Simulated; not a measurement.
# Cs⁺ in [Kr] 4d10 5s2 5p5.5 6p0.5: an all-electron calculation

Aim: the levels, the sizes of the orbitals and the parts of the energy of the caesium ion Cs+.

Program: a radial shooting solver on a logarithmic mesh, Libxc functionals. Level of theory: Dirac Kohn-Sham, LDA (Slater exchange, Perdew-Wang correlation), spin-unpolarised, spherical densities, point nucleus; open shells are shared between the two j in proportion to 2j + 1. These are calculated values, not measurements, unless marked.

## Step 1: Starting point

| Property | Result |
| --- | --- |
| element | caesium (Z = 55) |
| charge | +1 |
| electrons | 54 |
| configuration | [Kr] 4d10 5s2 5p5.5 6p0.5 |

In the logs a row gives level, spin channel, occupation and eigenvalue; Etot, Ekin, Encl (electron-nucleus), Eh (Hartree) and Exc are energies, all in hartree; err is the last residual, it the number of iterations.

## Step 2: Self-consistent calculation

Input:

```text
Z 55
configuration [Kr] 4d10 5s2 5p5.5 6p0.5 6s0 5d0 7p0
relativity Dirac
functional lda,pw
spin unpolarised
j_filling average
nucleus point
c 137.035999084
```

The log of the run:

```text
1s1/2   1   2.0000       -1313.49249901
2s1/2   1   2.0000        -206.26179111
2p1/2   1   2.0000        -194.15335768
2p3/2   1   4.0000        -181.22459107
3s1/2   1   2.0000         -43.11186909
3p1/2   1   2.0000         -38.04487908
3p3/2   1   4.0000         -35.56842142
3d3/2   1   4.0000         -26.63220988
3d5/2   1   6.0000         -26.10584730
4s1/2   1   2.0000          -8.37741657
4p1/2   1   2.0000          -6.55832846
4p3/2   1   4.0000          -6.04860913
4d3/2   1   4.0000          -3.08639516
4d5/2   1   6.0000          -3.00188254
5s1/2   1   2.0000          -1.28106286
5p1/2   1   1.8333          -0.82695686
5p3/2   1   3.6667          -0.76206115
6p1/2   1   0.1667          -0.17982538
6p3/2   1   0.3333          -0.17282702
6s1/2   1   0.0000          -0.26047327
5d3/2   1   0.0000          -0.22894086
5d5/2   1   0.0000          -0.22476932
7p1/2   1   0.0000          -0.06996260
7p3/2   1   0.0000          -0.06743684
Etot -7783.73484349359
Ekin 8287.44124969233
Encl -18917.63141154433
Eh 3032.7002181790644
Exc -186.24489982065495
err 3.3701512231628564e-10
it 14
```

## Step 3: Radial structure

From the orbitals of this run (lengths in bohr):

| level | occupation | energy (eV) | <r> | outermost maximum (interpolated) | 90 % within | nodes |
| --- | --- | --- | --- | --- | --- | --- |
| 1s1/2 | 2 | -35742 | 0.02613 | 0.0168 | 0.0470 | 0 |
| 2s1/2 | 2 | -5612.7 | 0.1118 | 0.0951 | 0.173 | 1 |
| 2p1/2 | 2 | -5283.2 | 0.09407 | 0.0727 | 0.154 | 0 |
| 2p3/2 | 4 | -4931.4 | 0.09996 | 0.0777 | 0.162 | 0 |
| 3s1/2 | 2 | -1173.1 | 0.2991 | 0.273 | 0.440 | 2 |
| 3p1/2 | 2 | -1035.3 | 0.2890 | 0.259 | 0.435 | 1 |
| 3p3/2 | 4 | -967.87 | 0.3008 | 0.270 | 0.451 | 1 |
| 3d3/2 | 4 | -724.70 | 0.2715 | 0.218 | 0.426 | 0 |
| 3d5/2 | 6 | -710.38 | 0.2752 | 0.222 | 0.431 | 0 |
| 4s1/2 | 2 | -227.96 | 0.6949 | 0.643 | 1.00 | 3 |
| 4p1/2 | 2 | -178.46 | 0.7207 | 0.656 | 1.05 | 2 |
| 4p3/2 | 4 | -164.59 | 0.7486 | 0.681 | 1.09 | 2 |
| 4d3/2 | 4 | -83.985 | 0.8309 | 0.716 | 1.26 | 1 |
| 4d5/2 | 6 | -81.685 | 0.8414 | 0.724 | 1.27 | 1 |
| 5s1/2 | 2 | -34.859 | 1.719 | 1.53 | 2.48 | 4 |
| 5p1/2 | 1.83333 | -22.503 | 1.972 | 1.71 | 2.90 | 3 |
| 5p3/2 | 3.66667 | -20.737 | 2.061 | 1.78 | 3.03 | 3 |
| 6s1/2 | 0 | -7.088 | 4.599 | 4.06 | 6.66 | 5 |
| 5d3/2 | 0 | -6.230 | 3.432 | 2.65 | 5.39 | 2 |
| 5d5/2 | 0 | -6.116 | 3.487 | 2.69 | 5.48 | 2 |
| 6p1/2 | 0.166667 | -4.893 | 5.691 | 5.08 | 8.22 | 4 |
| 6p3/2 | 0.333333 | -4.703 | 5.887 | 5.29 | 8.47 | 4 |
| 7p1/2 | 0 | -1.904 | 11.35 | 11.1 | 16.2 | 5 |
| 7p3/2 | 0 | -1.835 | 11.68 | 11.4 | 16.6 | 5 |

Radial density 4πr²ρ:

| r (bohr) | 4πr²ρ (e/bohr) |
| --- | --- |
| 0.00125 | 3.301 |
| 0.00200 | 7.214 |
| 0.00323 | 15.18 |
| 0.00517 | 29.09 |
| 0.00829 | 49.11 |
| 0.0133 | 68.09 |
| 0.0213 | 71.97 |
| 0.0342 | 63.77 |
| 0.0548 | 77.61 |
| 0.0878 | 92.19 |
| 0.141 | 68.13 |
| 0.226 | 79.23 |
| 0.365 | 40.93 |
| 0.585 | 30.31 |
| 0.938 | 18.67 |
| 1.50 | 6.754 |
| 2.41 | 2.808 |
| 3.86 | 0.2946 |
| 6.19 | 0.1004 |
| 9.93 | 0.01246 |

Radial Coulomb (F) and exchange (G) integrals, eV:

| integral | shells | value |
| --- | --- | --- |
| F0 | 6p3/2, 6p3/2 | 4.159 |
| F2 | 6p3/2, 6p3/2 | 2.282 |
| F0 | 6p3/2, 6p1/2 | 4.228 |
| F2 | 6p3/2, 6p1/2 | 2.313 |
| G0 | 6p3/2, 6p1/2 | 4.206 |
| G2 | 6p3/2, 6p1/2 | 2.307 |
| F0 | 6p3/2, 5p3/2 | 5.257 |
| F2 | 6p3/2, 5p3/2 | 1.199 |
| G0 | 6p3/2, 5p3/2 | 0.238 |
| G2 | 6p3/2, 5p3/2 | 0.317 |

X-ray form factor f at sin θ/λ (1/Å): 0.05: 52.89, 0.15: 47.24, 0.25: 40.78, 0.4: 33.24, 0.6: 26.07, 1: 17.90, 1.5: 12.82.

## Step 4: Summary of results

```
                        quantity                   value
                    total energy      -7783.7348 hartree
exchange-correlation share of it                  2.39 %
                            −T/E                  1.0647
          highest occupied level        6p3/2, -4.703 eV
    most extended occupied level  6p3/2, <r> = 5.89 bohr
 radius at density 0.001 e/bohr³               4.14 bohr
    maxima of the radial density                       4
```

What this shows: 6 principal shells are occupied and 4 maxima appear in the radial density; where shells overlap, one shows as a shoulder or not at all. −T/E is 1.065: with relativity the kinetic term as defined here no longer equals −E. This is not the tabulated ground configuration, so its levels and sizes aren't those of the ground state, and no measured value stands beside it.

The run behind this took 0.21 s (wall time) on one thread (processor not recorded).
